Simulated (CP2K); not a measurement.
# GFN1-xTB run of CH5InO2 (SMILES [CH3][In]([OH])[OH])

What is the energy change on altering one bond length of CH5InO2 at GFN1-xTB? 

The results are computed with CP2K 2026.2.

3 further runs of the same task are left out: 3 set aside as unsound or not needed. Runs told in other sessions of the task aren't counted.

### 1 The system as given

CH5InO2: 9 atoms, total charge 0, spin state singlet. As SMILES, `[CH3][In]([OH])[OH]`. The shape is that of a PBE0-D4/def2-TZVP optimisation. This is one conformer, not always the lowest.

Bond lengths: C1–In2 2.127 Å, In2–O3 1.981 Å, In2–O4 1.993 Å, C1–H5 1.090 Å, C1–H6 1.090 Å, C1–H7 1.089 Å, O3–H8 0.961 Å, O4–H9 0.959 Å. Some angles: C1–In2–O3 124.7°, C1–In2–O4 129.1°, O3–In2–O4 106.2°, In2–C1–H5 109.8°, In2–C1–H6 109.5°, In2–C1–H7 109.4°, In2–O3–H8 111.0°, In2–O4–H9 114.4°, H5–C1–H6 109.0°, H5–C1–H7 109.7°.

### 2 A single-point energy at GFN1-xTB

File job.inp:

```
&GLOBAL
 PROJECT_NAME job
 RUN_TYPE ENERGY
 PRINT_LEVEL MEDIUM
&END
&FORCE_EVAL
 METHOD Quickstep
 &DFT
  ! Quickstep
  &QS
   METHOD XTB
   EPS_DEFAULT 1.0E-10
   &XTB
    GFN_TYPE TBLITE
    &TBLITE
     METHOD GFN1
    &END
    CHECK_ATOMIC_CHARGES F
   &END
  &END
  ! no periodic images
  &POISSON
   PERIODIC NONE
   POISSON_SOLVER ANALYTIC
  &END
  ! self-consistent field
  &SCF
   SCF_GUESS ATOMIC
   EPS_SCF 1.0E-06
   MAX_SCF 150
   ADDED_MOS 4
   &DIAGONALIZATION
    ALGORITHM STANDARD
   &END
   &MIXING
    METHOD DIRECT_P_MIXING
    ALPHA 0.4
   &END
  &END
  &PRINT
   &MOMENTS
    PERIODIC F
    REFERENCE COM
    MAX_MOMENT 1
   &END
   &MO ON
    ENERGIES T
    OCCUPATION_NUMBERS T
    NDIGITS 6
    &EACH
     QS_SCF 0
    &END
    ADD_LAST NUMERIC
   &END
   &HIRSHFELD OFF
   &END
  &END
 &END
 ! structure
 &SUBSYS
  &CELL
   ABC 15 16.2 16.3
   PERIODIC NONE
  &END
  &COORD
   C     -0.086600     0.920200    -1.366200
   In     0.122900    -0.336100     0.337800
   O      1.440800    -1.806000     0.500900
   O     -0.898600    -0.312900     2.048600
   H     -1.126400     0.929200    -1.692800
   H      0.212100     1.936300    -1.107700
   H      0.547500     0.548900    -2.169800
   H      1.365500    -2.243400     1.353100
   H     -1.577100     0.363700     2.096100
  &END
  &TOPOLOGY
   &CENTER_COORDINATES
   &END
  &END
 &END
&END
```

On the command line:

```sh
OMP_NUM_THREADS=1 cp2k.psmp job.inp > job.out
```

Log:

```text
CP2K| version string:                                       CP2K version 2026.2
 CP2K| Input file name                                                   job.inp

 GLOBAL| Basis set file name                                           BASIS_SET
 GLOBAL| Potential file name                                           POTENTIAL
 GLOBAL| Coordinate file name                                      __STD_INPUT__
 GLOBAL| Method name                                                        CP2K
 GLOBAL| Project name                                                        job
 GLOBAL| Run type                                                         ENERGY
 GLOBAL| FFT library                                                       FFTW3
 GLOBAL| Diagonalization library                                       ScaLAPACK
 GLOBAL| Global print level                                               MEDIUM
 GLOBAL| Total number of message passing processes                             1
 GLOBAL| Number of threads for this process                                    1
 GLOBAL| CPU model name                                                  UNKNOWN

 CELL| Volume [angstrom^3]:                                          3960.900000
 CELL| Vector a [angstrom]:      15.000     0.000     0.000   |a| =    15.000000
 CELL| Vector b [angstrom]:       0.000    16.200     0.000   |b| =    16.200000
 CELL| Vector c [angstrom]:       0.000     0.000    16.300   |c| =    16.300000
 CELL| Angle (b,c), alpha [degree]:                                    90.000000
 CELL| Angle (a,c), beta  [degree]:                                    90.000000
 CELL| Angle (a,b), gamma [degree]:                                    90.000000
 CELL| Numerically orthorhombic:                                             YES
 CELL| Periodicity                                                          NONE

 GENERATE|  Preliminary Number of Bonds generated:                             0
 GENERATE|  Achieved consistency in connectivity generation.

                  #####   #####        #     #   #     #       #
                 #     # #     #      #    ##### #     #   # #####  ####
                 #     # #           #       #   ###   #       #   #    #
                 #     #  #####     #        #   #  #  #   #   #   ######
                 #   # #       #   #         #   #   # #   #   #   #
                 #    #  #     #  #          #   #  #  # # #   #    #   #
                  #### #  #####  #           #   ###   ##  #   #     ###

                                   GFN1-xTB
                                 Version 0.0

 xTB| Parameter file                                             xTB1_parameters
 xTB| Basis expansion STO-NG                                                   6
 xTB| Basis expansion STO-NG for Hydrogen                                      4
 xTB| Repulsive pair potential accuracy                               0.1000E-09
 xTB| Repulsive enhancement factor                                      0.000000
 xTB| Halogen interaction potential                                            T
 xTB| Halogen interaction potential cutoff radius                         20.000
 xTB| Nonbonded interactions                                                   F
 xTB| vdW potential type:                                              DFTD3(BJ)
 xTB| D3 Dispersion: Parameter                                         dftd3.dat
 xTB| Huckel constants ks kp kd                        1.850     2.250     2.000
 xTB| Huckel constants ksp k2sh                                  2.080     2.850
 xTB| Mataga-Nishimoto exponent                                            2.000
 xTB| Repulsion potential exponent                                         1.500
 xTB| Coordination number scaling kcn(s) kcn(p) kc     0.006    -0.003    -0.005
 xTB| Electronegativity scaling                                           -0.007
 xTB| Halogen potential scaling kxr kx2                          1.300     0.440
 xTB| SCC mixer:                                                       AUTO
 xTB| tblite accuracy:                                                 1.000E+00
 xTB| tblite SCC mixer damping:                                            0.400
 xTB| tblite SCC mixer iterations:                                           250
 xTB| tblite SCC mixer memory:                                               250
 xTB| tblite SCC mixer solver:                                         GVD
 xTB| tblite SCC mixer omega0:                                         1.000E-02
 xTB| tblite SCC mixer min weight:                                     1.000E+00
 xTB| tblite SCC mixer max weight:                                     1.000E+05
 xTB| tblite SCC mixer weight factor:                                  1.000E-02

 ATOMIC KIND INFORMATION

  1. Atomic kind: C                                     Number of atoms:       1

     Orbital Basis Set                                                 C _STO-6G

       Number of orbital shell sets:                                           2
       Number of orbital shells:                                               2
       Number of primitive Cartesian functions:                               12
       Number of Cartesian basis functions:                                    4
       Number of spherical basis functions:                                    4
       Norm type:                                                              3

     AE Potential information for                                         Carbon
       Gaussian exponent of the core charge distribution:               3.373250
       Electronic configuration (s p d ...):                       2   2   0   0

[... 102 lines left out ...]
 POISSON| Solver                                                        ANALYTIC
 POISSON| Periodicity                                                       NONE

 Extrapolation method: initial_guess

 Number of electrons:                                                         24
 Number of occupied orbitals:                                                 12
 Number of molecular orbitals:                                                31

 Number of orbital functions:                                                 31
 Number of independent orbital functions:                                     31

 SCF WAVEFUNCTION OPTIMIZATION

  Step     Update method      Time    Convergence         Total energy    Change
  ------------------------------------------------------------------------------
     1 TBLite/Diag 0.40E+00    0.0     1.25675249       -12.9196847869 -1.29E+01
     2 TBLite/Diag 0.40E+00    0.0     1.30666369       -15.2415947898 -2.32E+00
     3 TBLite/Diag 0.40E+00    0.0     0.42733102       -15.6030590748 -3.61E-01
     4 TBLite/Diag 0.40E+00    0.0     0.03460469       -15.6404722186 -3.74E-02
     5 TBLite/Diag 0.40E+00    0.0     0.01085535       -15.6319081046  8.56E-03
     6 TBLite/Diag 0.40E+00    0.0     0.12524324       -15.7105324256 -7.86E-02
     7 TBLite/Diag 0.40E+00    0.0     0.05675192       -15.7078050239  2.73E-03
     8 TBLite/Diag 0.40E+00    0.0     0.03158158       -15.7009662399  6.84E-03
     9 TBLite/Diag 0.40E+00    0.0     0.06056238       -15.7105950779 -9.63E-03
    10 TBLite/Diag 0.40E+00    0.0     0.01201093       -15.7109981964 -4.03E-04
    11 TBLite/Diag 0.40E+00    0.0     0.00837598       -15.7111746240 -1.76E-04
    12 TBLite/Diag 0.40E+00    0.0     0.00122070       -15.7111561459  1.85E-05
    13 TBLite/Diag 0.40E+00    0.0     0.00349909       -15.7111861869 -3.00E-05
    14 TBLite/Diag 0.40E+00    0.0     0.00100050       -15.7111892493 -3.06E-06
    15 TBLite/Diag 0.40E+00    0.0     0.00038189       -15.7111895367 -2.87E-07
    16 TBLite/Diag 0.40E+00    0.0     0.00007117       -15.7111895490 -1.23E-08
    17 TBLite/Diag 0.40E+00    0.0     0.00003901       -15.7111895506 -1.60E-09
    18 TBLite/Diag 0.40E+00    0.0     0.00000381       -15.7111895506 -1.40E-11
    19 TBLite/Diag 0.40E+00    0.0     0.00000032       -15.7111895506 -4.10E-13

  *** SCF run converged in    19 steps ***

  Core Hamiltonian energy:                                    -15.93346274785860
  Repulsive potential energy:                                   0.10522980314157
  Electrostatic energy:                                         0.11904975901386
  Self-consistent dispersion energy:                            0.00000000000000
  Non-self consistent dispersion energy:                       -0.00200636493968
  Correction for halogen bonding:                               0.00000000000000
  Electronic entropic energy:                                  -0.00000000000000
  Fermi energy:                                                -0.26828163183805

  Total energy:                                               -15.71118955064284
  Total energy (extrapolated to T->0):                        -15.71118955064284

 MULLIKEN POPULATION ANALYSIS

  # Atom   Element   Kind        Atomic population                    Net charge
       1     C          1                 4.106787                     -0.106787
       2     In         2                 2.399003                      0.600997
       3     O          3                 6.630442                     -0.630442
[... 5 lines of this table left out ...]
       9     H          4                 0.685607                      0.314393
 # Total charge                          24.000000                     -0.000000

 TB_DIPOLE| Dipole type                                             non-periodic
 TB_DIPOLE| Ref. Point [Bohr]      14.54578249      14.90626731      16.18166892
 TB_DIPOLE| Moment [a.u.]          -0.56246432       1.02051429      -0.71320434
 TB_DIPOLE| Moment [Debye]         -1.42964156       2.59388834      -1.81278444
 TB_DIPOLE| Derivative [a.u.]       0.00000000       0.00000000       0.00000000

 MO| EIGENVALUES AND OCCUPATION NUMBERS
 MO|
 MO|  Index      Eigenvalue [a.u.]        Eigenvalue [eV]             Occupation
 MO|      1              -0.726971             -19.781895               2.000000
 MO|      2              -0.700083             -19.050219               2.000000
 MO|      3              -0.649079             -17.662331               2.000000
[... 27 lines of this table left out ...]
 MO|     31               0.687065              18.695986               0.000000
 MO| Sum:                                                              24.000000
 MO| E(Fermi):           -0.268282 a.u.         -7.300314 eV
 MO| Band gap:            0.197275 a.u.          5.368134 eV

 ENERGY| Total FORCE_EVAL ( QS ) energy [hartree]            -15.711189550642841

 MEMORY| Estimated peak process memory [MiB]                                 143

 -------------------------------------------------------------------------------
 ----                             MULTIGRID INFO                            ----
 -------------------------------------------------------------------------------
 total grid count     :          2652              cutoff [a.u.]            1.00

 -------------------------------------------------------------------------------
 -                                                                             -
 -                                T I M I N G                                  -
 -                                                                             -
 -------------------------------------------------------------------------------
 SUBROUTINE                       CALLS  ASD         SELF TIME        TOTAL TIME
                                MAXIMUM       AVERAGE  MAXIMUM  AVERAGE  MAXIMUM
 CP2K                                 1  1.0    0.003    0.003    0.055    0.055
 qs_energies                          1  2.0    0.000    0.000    0.036    0.036
 scf_env_do_scf                       1  3.0    0.000    0.000    0.032    0.032
 scf_env_do_scf_inner_loop           19  4.0    0.002    0.002    0.032    0.032
 qs_scf_new_mos                      19  5.0    0.000    0.000    0.025    0.025
 qs_init_subsys                       1  2.0    0.012    0.012    0.016    0.016
 calculate_dm_sparse                 20  6.0    0.000    0.000    0.014    0.014
 cp_dbcsr_plus_fm_fm_t               20  7.0    0.000    0.000    0.014    0.014
 dbcsr_multiply_generic              20  8.0    0.001    0.001    0.010    0.010
 copy_dbcsr_to_fm                    39  6.4    0.000    0.000    0.005    0.005
 make_m2s                            40  9.0    0.000    0.000    0.005    0.005
 eigensolver                         20  6.0    0.001    0.001    0.005    0.005
 qs_diis_b_step                      18  6.0    0.000    0.000    0.004    0.004
 dbcsr_complete_redistribute         79  8.2    0.002    0.002    0.004    0.004
 cp_fm_syevd                         20  7.0    0.003    0.003    0.003    0.003
 -------------------------------------------------------------------------------

 -------------------------------------------------------------------------------
```

Wall time 0.32 s (1 thread of Arm Neoverse V1, shared host).

(Continued in part 2 of 2.)
